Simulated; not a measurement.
# Ru3Rh: what a guessed cell relaxes into, part 2 of 2

The task: take a trial cell of Ru3Rh to zero force and stress.

DFT PBE, scalar-relativistic, plane waves, PAW. Earlier steps stand in the parts before.

### 4 Spin check on a coarse mesh

Contents of input.yaml:

```yaml
crystal:
  lattice:
    - [4.4299866191, 0.0, 0.0]
    - [-2.2149933095, 3.8364809506, 0.0]
    - [0.0, 0.0, 4.6283275739]
  atoms:
    - { symbol: Ru, position: [0.3333333333, 0.6666666667, 0.5], spin: 1.0 }
    - { symbol: Ru, position: [0.6666666667, 0.3333333333, 0.5], spin: 1.0 }
    - { symbol: Ru, position: [0.0, 0.0, 0.5], spin: 1.0 }
    - { symbol: Rh, position: [0.0, 0.0, 0.0], spin: 1.0 }
basis:
  ecutwfc: 420
kpoints:
  mp_grid: { grid: [6, 6, 4] }
hamiltonian:
  xc: pbe
scf:
  occupations: { method: gaussian, width: 0.1 }
  lower_state_search: "off"
output:
  forces: true
  stress: true
  eigenvalues: true
  populations: true
magnetization:
  spin_polarized: true
```

Started as:

```
dft run input.yaml --threads 1 --pin off --max-ram 2560MiB --backend cpu --events-out ev --progress --plain --runs-dir out
```

Output (excerpt; [...] marks lines left out):

```text
[...]
SCF converged after 26 iterations
Magnetization: -0.0000 μB (32.5000 up, 32.5000 down)
Absolute magnetization: 0.0000 μB (∫|ρ↑−ρ↓|, with the PAW one-centre terms)
Spin contamination: 0.0000 ħ² per cell (⟨S²⟩ above its minimum at these occupations)
Per-site moments (μB) at R_I (Å): [(2.4522458091213278e-6, 1.055032261410289), (2.4522458089642294e-6, 1.055032261410289), (-3.653348693172351e-6, 0.9545925621168749), (-4.824253010955109e-6, 0.9545925621168749)]
Free energy (F): -24032.683119 eV
[...]
E sigma→0 (E₀):  -24032.665469 eV
Entropy (-TS):   -0.035300 eV (-8.825 meV/atom)
Fermi energy:    14.548498 eV
[...]
--- Forces (eV/Å), atoms counted from 1 ---
  atom   1  Ru    -0.00000000    -0.00000000    -0.00000000
  atom   2  Ru     0.00000000     0.00000000     0.00000000
  atom   3  Ru     0.00000000     0.00000000     0.00000000
  atom   4  Rh     0.00000000     0.00000000     0.00000000
[...]
--- Stress (GPa, compression-positive) ---
        0.028274       0.000000       0.000000
        0.000000       0.028274      -0.000000
        0.000000      -0.000000      -0.003047
  P = ⅓ Tr σ = 0.0178 GPa (0.178 kbar)
--- Band table (eV; the first three rows and the last of 42) ---
[...]
--- Löwdin populations: 4 sites ---
  site symbol       q [e]    m [muB]
     0     Ru     15.9435     0.0000
     1     Ru     15.9435     0.0000
     2     Ru     16.0112    -0.0000
     3     Rh     16.8491    -0.0000
  spilling = 0.003890 (of n_electrons = 65.000000)
```

It took 32 s on 1 thread of Intel Xeon at 2.70GHz, shared host; peak memory 0.44 GiB.

By site:

```
atom  Löwdin electrons
 Ru1             15.94
 Ru2             15.94
 Ru3             16.01
 Rh4             16.85
```

The Löwdin counts miss 0.25 of the 65 electrons, which the atomic orbitals do not span, so they are no charges.

The same cell is solved with trial moments on Rh and Ru. The largest site moment that stays is 0.00 μB and the cell's total 0.00 μB. The workflow keeps spin only above 0.25 μB on a site, so the next run goes without spin.

### 5 Full relaxation

The end of the coarse run is made exact in the group found at a tolerance of 0.06 Å and reduced to its primitive cell.

Contents of input.yaml:

```yaml
crystal:
  lattice:
    - [4.4299866191, 0.0, 0.0]
    - [-2.2149933095, 3.8364809506, 0.0]
    - [0.0, 0.0, 4.6283275739]
  atoms:
    - { symbol: Ru, position: [0.3333333333, 0.6666666667, 0.5] }
    - { symbol: Ru, position: [0.6666666667, 0.3333333333, 0.5] }
    - { symbol: Ru, position: [0.0, 0.0, 0.5] }
    - { symbol: Rh, position: [0.0, 0.0, 0.0] }
basis:
  ecutwfc: 420
kpoints:
  mp_grid: { grid: [12, 12, 10] }
hamiltonian:
  xc: pbe
scf:
  occupations: { method: gaussian, width: 0.1 }
output:
  forces: true
  stress: true
  eigenvalues: true
  write_density: true
  write_potential: true
  elf: true
  volumetric_format: npy
relax:
  adjacent_minimum: "off"
  f_tol: 0.01
  max_steps: 80
  cell: { stress_tol: 0.05 }
```

Started as:

```
dft run input.yaml --threads 1 --pin off --max-ram 2560MiB --backend cpu --events-out ev --progress --plain --runs-dir out
```

Output:

```text
Warning: RAYON_NUM_THREADS=1 ignored (pool sized by the plan → 1); use --threads N
[... 9 set-up lines as earlier in the session ...]
Crystal: 4 atoms, lattice volume = 78.661 Å³
Basis set: ecut = 420 eV, 1545 PW (Γ), exchange–correlation on 60×60×64 points (8 copies of the dense FFT grid, shifted against one another)
Bands: 39, of which v1, the nominal top of the filled ones, is band 33 counted from 1 (32 counted from 0)
[... 1 set-up line as earlier in the session ...]
Space group: P6/mmm (ITA 191), of the structure as read, at distance tolerance 4.3e-5 Å
k-points: 114 of 1440
[... 8 set-up lines as earlier in the session ...]
SCF iter   1: F=—  HF=-24032.736143 eV  |F-HF|=—  |Δ(HF+E_count)|=         —  Δρ=2.70e-2  dr2=1.15e0  ethr=1.77e-3  ⟨swp⟩=5.6  Hψ=15530  notcnv=0
preconditioner: auto → LDOS  [metal: Δε(μ)=0.003 eV  Ē_g=4.042 eV  σ=0.100 eV  W_gap=0.02  n_scr=20 (ndim 8)  ℏωp=24.1 eV  f_vac=0.038  D(μ)=7.68/eV (n_scr^D=84)  β→1.0]
SCF iter   2: F=—  HF=-24032.670193 eV  |F-HF|=—  |Δ(HF+E_count)|=   6.60e-2  Δρ=8.17e-3  dr2=2.70e-2  ethr=1.76e-3  ⟨swp⟩=1.6  Hψ=5492  notcnv=0  defer=17
SCF iter   3: F=—  HF=-24032.668080 eV  |F-HF|=—  |Δ(HF+E_count)|=   2.11e-3  Δρ=4.66e-3  dr2=1.69e-2  ethr=4.16e-5  ⟨swp⟩=2.0  Hψ=7548  notcnv=0  defer=31
SCF iter   4: F=—  HF=-24032.665465 eV  |F-HF|=—  |Δ(HF+E_count)|=   2.61e-3  Δρ=6.88e-4  dr2=2.43e-4  ethr=2.61e-5  ⟨swp⟩=1.6  Hψ=5559  notcnv=0  defer=31
SCF iter   5: F=—  HF=-24032.665486 eV  |F-HF|=—  |Δ(HF+E_count)|=   2.12e-5  Δρ=2.06e-4  dr2=4.10e-5  ethr=3.74e-7  ⟨swp⟩=2.1  Hψ=6909  notcnv=0  defer=31
SCF iter   6: F=—  HF=-24032.665512 eV  |F-HF|=—  |Δ(HF+E_count)|=   2.52e-5  Δρ=6.96e-5  dr2=6.90e-6  ethr=6.31e-8  ⟨swp⟩=1.9  Hψ=6083  notcnv=0  defer=30
SCF iter   7: F=—  HF=-24032.665511 eV  |F-HF|=—  |Δ(HF+E_count)|=   9.30e-8  Δρ=1.19e-5  dr2=1.53e-7  ethr=1.06e-8  ⟨swp⟩=1.1  Hψ=4424  notcnv=0  defer=30
SCF iter   8: F=-24032.665511 eV  HF=-24032.665511 eV  |F-HF|=4.73e-10  |Δ(HF+E_count)|=   3.07e-9  Δρ=2.19e-6  dr2=2.62e-9  ethr=1.54e-10  ⟨swp⟩=11.2  Hψ=30743  notcnv=0
SCF 1 converged in 8 iterations: F = -24032.665511 eV  dr2 = 2.62e-9
relax step   1: F+E_penalty+E_count = -24032.66551146 eV  Δ(F+E_penalty+E_count) = +0.000e0 eV  max|allowed force component| = 1.012e-17 eV/Å  Δτ_max = 0.0000 Å  P = +0.255 GPa  Ω = 78.661 Å³  (8 SCF iters, dr2 threshold 1.00e-7 eV, accepted)
Crystal: 4 atoms, lattice volume = 78.853 Å³
[... 2 set-up lines as earlier in the session ...]
iter 1 solved again at ethr=4.98e-7 eV; its pass at ethr=3.10e-3 eV (dr2=3.24e-4 eV) is discarded
SCF iter   1: F=—  HF=-24032.665997 eV  |F-HF|=—  |Δ(HF+E_count)|=         —  Δρ=5.16e-4  dr2=2.71e-4  ethr=4.98e-7  ⟨swp⟩=3.0  Hψ=20300  notcnv=0
preconditioner: auto → LDOS  [metal: Δε(μ)=0.005 eV  Ē_g=4.045 eV  σ=0.100 eV  W_gap=0.03  n_scr=20 (ndim 8)  ℏωp=24.0 eV  f_vac=0.048  D(μ)=7.51/eV (n_scr^D=84)  β→1.0]
SCF iter   2: F=—  HF=-24032.666012 eV  |F-HF|=—  |Δ(HF+E_count)|=   1.52e-5  Δρ=2.17e-4  dr2=1.86e-5  ethr=4.16e-7  ⟨swp⟩=1.6  Hψ=4555  notcnv=0
SCF iter   3: F=—  HF=-24032.666009 eV  |F-HF|=—  |Δ(HF+E_count)|=   2.98e-6  Δρ=6.18e-5  dr2=2.51e-6  ethr=2.86e-8  ⟨swp⟩=2.1  Hψ=7379  notcnv=0
SCF iter   4: F=-24032.666008 eV  HF=-24032.666009 eV  |F-HF|=1.34e-7  |Δ(HF+E_count)|=   2.66e-7  Δρ=1.32e-5  dr2=1.68e-7  ethr=6.15e-10  ⟨swp⟩=10.1  Hψ=32939  notcnv=0
SCF 2 converged in 4 iterations: F = -24032.666008 eV  dr2 = 1.68e-7
relax step   2: F+E_penalty+E_count = -24032.66600842 eV  Δ(F+E_penalty+E_count) = -4.970e-4 eV  max|allowed force component| = 3.123e-17 eV/Å  Δτ_max = 0.0000 Å  P = -0.044 GPa  Ω = 78.853 Å³  energy of the carried Pulay correction = -1.016e-4 eV  (4 SCF iters, dr2 threshold 4.00e-7 eV, accepted)
Crystal: 4 atoms, lattice volume = 78.814 Å³
iter 1 solved again at ethr=9.20e-9 eV; its pass at ethr=3.10e-3 eV (dr2=5.98e-6 eV) is discarded
SCF iter   1: F=—  HF=-24032.665995 eV  |F-HF|=—  |Δ(HF+E_count)|=         —  Δρ=7.10e-5  dr2=3.51e-6  ethr=9.20e-9  ⟨swp⟩=3.0  Hψ=20067  notcnv=0
preconditioner: auto → LDOS  [metal: Δε(μ)=0.005 eV  Ē_g=4.048 eV  σ=0.100 eV  W_gap=0.03  n_scr=20 (ndim 8)  ℏωp=24.0 eV  f_vac=0.047  D(μ)=7.50/eV (n_scr^D=84)  β→1.0]
SCF iter   2: F=—  HF=-24032.666028 eV  |F-HF|=—  |Δ(HF+E_count)|=   3.25e-5  Δρ=3.35e-5  dr2=5.63e-7  ethr=5.40e-9  ⟨swp⟩=2.0  Hψ=6233  notcnv=0
SCF iter   3: F=—  HF=-24032.666028 eV  |F-HF|=—  |Δ(HF+E_count)|=   5.79e-8  Δρ=1.16e-5  dr2=1.12e-7  ethr=8.66e-10  ⟨swp⟩=2.1  Hψ=6799  notcnv=0
SCF iter   4: F=-24032.666028 eV  HF=-24032.666028 eV  |F-HF|=5.25e-9  |Δ(HF+E_count)|=   1.34e-8  Δρ=3.34e-6  dr2=6.85e-9  ethr=3.32e-11  ⟨swp⟩=6.9  Hψ=27712  notcnv=0
SCF 3 converged in 4 iterations: F = -24032.666028 eV  dr2 = 6.85e-9
relax step   3: F+E_penalty+E_count = -24032.66602783 eV  Δ(F+E_penalty+E_count) = -1.941e-5 eV  max|allowed force component| = 2.313e-17 eV/Å  Δτ_max = 0.0000 Å  P = +0.055 GPa  Ω = 78.814 Å³  energy of the carried Pulay correction = -8.894e-5 eV  (4 SCF iters, dr2 threshold 2.16e-8 eV, accepted)
Crystal: 4 atoms, lattice volume = 78.838 Å³
iter 1 solved again at ethr=2.68e-9 eV; its pass at ethr=3.10e-3 eV (dr2=1.74e-6 eV) is discarded
SCF iter   1: F=—  HF=-24032.665992 eV  |F-HF|=—  |Δ(HF+E_count)|=         —  Δρ=3.32e-5  dr2=1.58e-6  ethr=2.68e-9  ⟨swp⟩=3.0  Hψ=19854  notcnv=0
preconditioner: auto → LDOS  [metal: Δε(μ)=0.005 eV  Ē_g=4.046 eV  σ=0.100 eV  W_gap=0.03  n_scr=20 (ndim 8)  ℏωp=24.0 eV  f_vac=0.047  D(μ)=7.50/eV (n_scr^D=84)  β→1.0]
SCF iter   2: F=—  HF=-24032.666025 eV  |F-HF|=—  |Δ(HF+E_count)|=   3.25e-5  Δρ=1.44e-5  dr2=9.08e-8  ethr=2.42e-9  ⟨swp⟩=2.2  Hψ=6092  notcnv=0
SCF iter   3: F=—  HF=-24032.666025 eV  |F-HF|=—  |Δ(HF+E_count)|=   9.42e-9  Δρ=5.58e-6  dr2=2.34e-8  ethr=2.40e-11  ⟨swp⟩=8.1  Hψ=28766  notcnv=0
SCF iter   4: F=-24032.666025 eV  HF=-24032.666025 eV  |F-HF|=1.24e-9  |Δ(HF+E_count)|=   3.78e-9  Δρ=1.30e-6  dr2=1.45e-9  ethr=2.40e-11  ⟨swp⟩=7.0  Hψ=25196  notcnv=0
SCF 4 converged in 4 iterations: F = -24032.666025 eV  dr2 = 1.45e-9
relax step   4: F+E_penalty+E_count = -24032.66602492 eV  Δ(F+E_penalty+E_count) = +2.912e-6 eV  max|allowed force component| = 1.735e-17 eV/Å  Δτ_max = 0.0000 Å  P = -0.000 GPa  Ω = 78.838 Å³  energy of the carried Pulay correction = -9.828e-5 eV  (4 SCF iters, dr2 threshold 1.56e-8 eV, accepted)
Initial wavefunctions: pseudopotential atomic-orbital guess (no wavefunctions were taken with the density)
iter 1 solved again at ethr=2.18e-7 eV; its pass at ethr=3.10e-3 eV (dr2=1.41e-4 eV) is discarded
SCF iter   1: F=—  HF=-24032.666083 eV  |F-HF|=—  |Δ(HF+E_count)|=         —  Δρ=1.14e-5  dr2=1.77e-8  ethr=2.18e-7  ⟨swp⟩=3.9  Hψ=28555  notcnv=0
eigensolver tolerance schedule: the retry pair's looser diagonalisation over-reported the residual by 7972.68 of it (diagonalisation noise at 1.27 of the residual, at the tolerance the schedule requests for it); recorded, not acted on — ethr = c·dr2/N_el stays at c = 1.0e-1
preconditioner: auto → LDOS  [metal: Δε(μ)=0.006 eV  Ē_g=4.046 eV  σ=0.100 eV  W_gap=0.03  n_scr=20 (ndim 8)  ℏωp=24.0 eV  f_vac=0.047  D(μ)=7.50/eV (n_scr^D=84)  β→1.0]
SCF iter   2: F=—  HF=-24032.666115 eV  |F-HF|=—  |Δ(HF+E_count)|=   3.21e-5  Δρ=4.96e-6  dr2=1.08e-8  ethr=2.73e-11  ⟨swp⟩=3.4  Hψ=10507  notcnv=0
SCF iter   3: F=—  HF=-24032.666115 eV  |F-HF|=—  |Δ(HF+E_count)|=   2.76e-9  Δρ=1.07e-6  dr2=7.31e-10  ethr=1.66e-11  ⟨swp⟩=2.6  Hψ=7696  notcnv=0
SCF iter   4: F=-24032.666115 eV  HF=-24032.666115 eV  |F-HF|=1.82e-11  |Δ(HF+E_count)|=  4.73e-11  Δρ=2.61e-7  dr2=3.97e-11  ethr=1.00e-12  ⟨swp⟩=5.9  Hψ=23600  notcnv=0
SCF 5 converged in 4 iterations: F = -24032.666115 eV  dr2 = 3.97e-11
relax step   5: F+E_penalty+E_count = -24032.66611492 eV  Δ(F+E_penalty+E_count) = -9.000e-5 eV  max|allowed force component| = 1.793e-17 eV/Å  Δτ_max = 0.0000 Å  P = -0.001 GPa  Ω = 78.838 Å³  stress off target by 9.56e-4 GPa  SCF on the basis re-selected at this cell (its energy is not comparable with the rows above)  (4 SCF iters)
basis re-selected at this cell: Δ(F+E_penalty+E_count) = -9.000e-5 eV, ΔP = -0.000 GPa vs the last step (what re-selecting the basis moved, of the pressure what is left beyond the Pulay correction that the steps carried, after the strain that the cell walked since its last selection, with what the two solves' SCF thresholds leave and, on support functions, any second-order correction that the steps lacked; it is no measure of the basis error at this ecutwfc). This SCF's stress stands 9.56e-4 GPa from its target on what of the cell is left free (relax.cell.stress_tol is 5.00e-2 GPa) and its largest allowed force component is 1.79e-17 eV/Å (relax.f_tol is 1.00e-2 eV/Å): within both
SCF converged after 4 iterations
Free energy (F): -24032.666115 eV
Harris-Foulkes:  -24032.666115 eV  (|F-HF|=1.82e-11)
Internal energy: -24032.628597 eV  (E = F + TS)
E sigma→0 (E₀):  -24032.647356 eV
Entropy (-TS):   -0.037518 eV (-9.379 meV/atom)
Fermi energy:    14.469464 eV
--- Per-component energies (eV) ---
  E_band       = -782.417332
  E_kinetic    = 2114.143230
  E_local      = -8396.376957  (includes V_loc(G=0)·N_el)
  E_nonlocal   = 1393.515136
  E_hartree    = 3017.855766
  E_xc         = -786.802574
  E_vxc        = -986.872178  (∫ρ·V_xc dr)
  E_paw        = -13973.216046  (= ΣΔE_a)
  E_vpaw       = -942.538064  (= ΣTr[D̂ρ^β])
  E_aug_tail   = 0.000328  (compensation charges beyond the density's cutoff)
  E_ewald      = -7401.747481
  E_smearing   = -0.037518  (= −TS)
  E_closure    = -0.000000  (closes the sum)
  Σ components = -24032.666115   (vs F -24032.666115, Δ=0.00e0)
--- Forces (eV/Å), atoms counted from 1 ---
  atom   1  Ru    -0.00000000     0.00000000     0.00000000
  atom   2  Ru     0.00000000    -0.00000000     0.00000000
  atom   3  Ru    -0.00000000     0.00000000     0.00000000
  atom   4  Rh     0.00000000    -0.00000000     0.00000000
  max |Σ_I F_I| component: 2.31e-18 eV/Å
--- Stress (GPa, compression-positive) ---
       -0.000449       0.000000      -0.000000
        0.000000      -0.000449      -0.000000
       -0.000000      -0.000000      -0.000956
  P = ⅓ Tr σ = -0.0006 GPa (-0.006 kbar)
--- Band table (eV; the first three rows and the last of 114) ---
  k-point 0: bands = ["-63.6114", "-58.6799", "-58.1186", "-57.9838", "-32.3827", "-31.2013", "-31.2013", "-28.7993", "-28.7993", "-28.6297", "-28.4465", "-28.4465", "-27.9844", "-27.8573", "-27.6803", "-27.6803", "8.1576", "8.7769", "9.9659", "9.9659", "11.3304", "11.7110", "11.7110", "12.1400", "12.1400", "12.1927", "12.1927", "12.4410", "12.4410", "13.6341", "13.6341", "14.3241", "14.5588", "14.5588", "15.7954", "15.7954", "16.0702", "16.2584", "21.7856"]
  k-point 1: bands = ["-63.6111", "-58.6804", "-58.1187", "-57.9838", "-32.3660", "-31.2009", "-31.2009", "-28.7998", "-28.7998", "-28.6519", "-28.4465", "-28.4465", "-27.9847", "-27.8573", "-27.6803", "-27.6803", "8.2006", "8.9144", "10.0363", "10.0363", "11.3696", "11.7121", "11.7121", "12.1276", "12.1276", "12.1691", "12.1691", "12.4422", "12.4422", "13.6577", "13.6577", "14.3470", "14.4723", "14.4723", "15.6333", "15.7178", "15.7178", "16.2702", "21.9739"]
  k-point 2: bands = ["-63.6105", "-58.6816", "-58.1187", "-57.9838", "-32.3214", "-31.2000", "-31.2000", "-28.8011", "-28.8011", "-28.7110", "-28.4465", "-28.4465", "-27.9855", "-27.8574", "-27.6804", "-27.6804", "8.2939", "9.3443", "10.2422", "10.2422", "11.4887", "11.7148", "11.7148", "12.0831", "12.0831", "12.1114", "12.1114", "12.4448", "12.4448", "13.7160", "13.7160", "14.2086", "14.2086", "14.4081", "14.8983", "15.5645", "15.5645", "15.8360", "22.4756"]
  k-point 113: bands = ["-63.6090", "-58.6631", "-58.0635", "-58.0635", "-32.1976", "-31.1983", "-31.1983", "-28.8622", "-28.8182", "-28.8182", "-28.5150", "-27.9565", "-27.9565", "-27.9286", "-27.9286", "-27.7900", "9.3946", "9.3946", "9.4363", "10.7132", "10.7132", "10.9287", "11.8186", "11.8186", "12.4019", "12.5292", "13.3081", "13.3081", "13.7629", "13.7629", "14.4943", "14.4943", "14.6321", "14.8979", "15.6301", "15.6301", "15.8268", "16.2597", "16.2597"]
--- Relaxed structure (4 steps of the walk, 4 accepted, 1 SCFs on fresh bases) ---
  F+E_penalty+E_count = -24032.66611492 eV   max|allowed force component| = 1.793e-17 eV/Å   (the final SCF, on the basis selected at the relaxed cell)
  cell:  # Å, volume = 78.8382 Å³
    - [4.428466106835443, -2.885759642505395e-11, -1.3873173452926611e-30]
    - [-2.2142330533927304, 3.8351641483322942, 1.8442249090552415e-19]
    - [4.507511326195108e-34, 2.2248714665779015e-19, 4.641940079476792]
  atoms:
    - { symbol: Ru, position: [0.3333333333333335, 0.6666666666666669, 0.5] }
    - { symbol: Ru, position: [0.6666666666666667, 0.3333333333333333, 0.5] }
    - { symbol: Ru, position: [-6.018531076210112e-36, -1.2037062152420224e-35, 0.5] }
    - { symbol: Rh, position: [3.557308711452506e-36, 2.1897323099366285e-36, 0.0] }
```

Run time: 1.7 min. Hardware: 1 thread of Intel Xeon at 2.70GHz, shared host; peak memory 0.56 GiB.

Step by step:

| step | energy from step 1 (eV/cell) | largest force component (eV/Å) | pressure (GPa) | volume (Å³) |
| --- | --- | --- | --- | --- |
| 1 | 0.0000 | 0.0000 | 0.25 | 78.66 |
| 2 | -0.0005 | 0.0000 | -0.04 | 78.85 |
| 3 | -0.0005 | 0.0000 | 0.06 | 78.81 |
| 4 | -0.0005 | 0.0000 | 0.00 | 78.84 |
| 5 | -0.0006 | 0.0000 | 0.00 | 78.84 |

Step 1 is the start. Step 5 repeats the geometry before it on a plane-wave basis chosen anew for that cell, so its energy need not be comparable with the rows above.

|  | before | after | change |
| --- | --- | --- | --- |
| a (Å) | 4.430 | 4.428 | 0.0 % |
| b (Å) | 4.430 | 4.428 | 0.0 % |
| c (Å) | 4.628 | 4.642 | +0.3 % |
| volume (Å³/atom) | 19.67 | 19.71 | +0.2 % |
| shortest distance (Å) | 2.314 | 2.321 | +0.3 % |
| space group (0.01 Å) | P6/mmm | P6/mmm | same |

The run keeps the 24 symmetry operations of the start, so it could not have lowered the symmetry.

Density in a lattice plane of the grid's cell (edges 4.43 and 4.64 Å, at 0.000 of the third edge), which holds Ru and Rh.

Ten even steps from ' ' (0.03 e/Å³) to '@' (15.15 e/Å³):
```
%%##++::..                          ..::++##
====--..                              ..--==
::....                                  ....
                                            
                                            
                                            
::....                                  ....
====::..                              ..::==
**++==::..                          ..::==++
****++--..                          ..--++**
**++==::..                          ..::==++
====::..                              ..::==
::....                                  ....
                                            
                                            
                                            
::....                                  ....
====--..                              ..--==
%%##++::..                          ..::++##
@@@@**--..                          ..--**@@
```
Columns run along the first of these edges and rows up along the second, over one cell in 22 and 20 even steps from the bottom left corner. Atoms in the plane (fractional): Ru at (1.00, 0.50), Rh at (0.00, 1.00).

ELF in the same plane.

Ten even steps from ' ' (0.06) to '@' (0.78):
```
@@@@@@##++--....              ....--++##@@@@
@@%%##**--::....              ....::--**##%%
##**++--::..........................::--++**
------::::::::::::::::::::::::::::::::::----
::::::--------::::::::::::::::::--------::::
==----::::--------------------------::::----
##**++--::::----------------------::::--++**
%%%%##**--::----------------------::--**##%%
==**%%##++::::------------------::::++##%%**
..==##%%++--------------------------++%%##==
==**%%##++::::------------------::::++##%%**
%%%%##**--::----------------------::--**##%%
##**++--::::----------------------::::--++**
==----::::--------------------------::::----
::::::--------::::::::::::::::::--------::::
------::::::::::::::::::::::::::::::::::----
##**++--::..........................::--++**
@@%%##**--::....              ....::--**##%%
@@@@@@##++--....              ....--++##@@@@
@@@@@@%%**--::..              ..::--**%%@@@@
```
Columns run along the first of these edges and rows up along the second, over one cell in 22 and 20 even steps from the bottom left corner. Atoms in the plane (fractional): Ru at (1.00, 0.50), Rh at (0.00, 1.00).

Both are smooth fields of the valence electrons: close to the nuclei they are not physical.

### 6 Outcome

This closing draws on all 2 parts. Changes of volume or cell count from the first structure of part 1.

```
                              quantity                                                                       value
symmetry at the end (tolerance 0.05 Å)                                                space group P6/mmm (No. 191)
                     conventional cell  a = 4.428 Å, b = 4.428 Å, c = 4.642 Å, α = 90.00°, β = 90.00°, γ = 120.00°
                                volume                                                               19.71 Å³/atom
              energy over the elements                                                               +1.58 eV/atom
                       gap on the mesh                                                                none (metal)
```

**Reading.** The space group P6/mmm (No. 191) is kept, and the volume per atom grows by 50.0 % from the first guess. The formation energy is positive, so the separate elements lie lower. No finished test with a distortion of lower symmetry is shown, so the end may be a saddle point. Other magnetic orders were not searched.
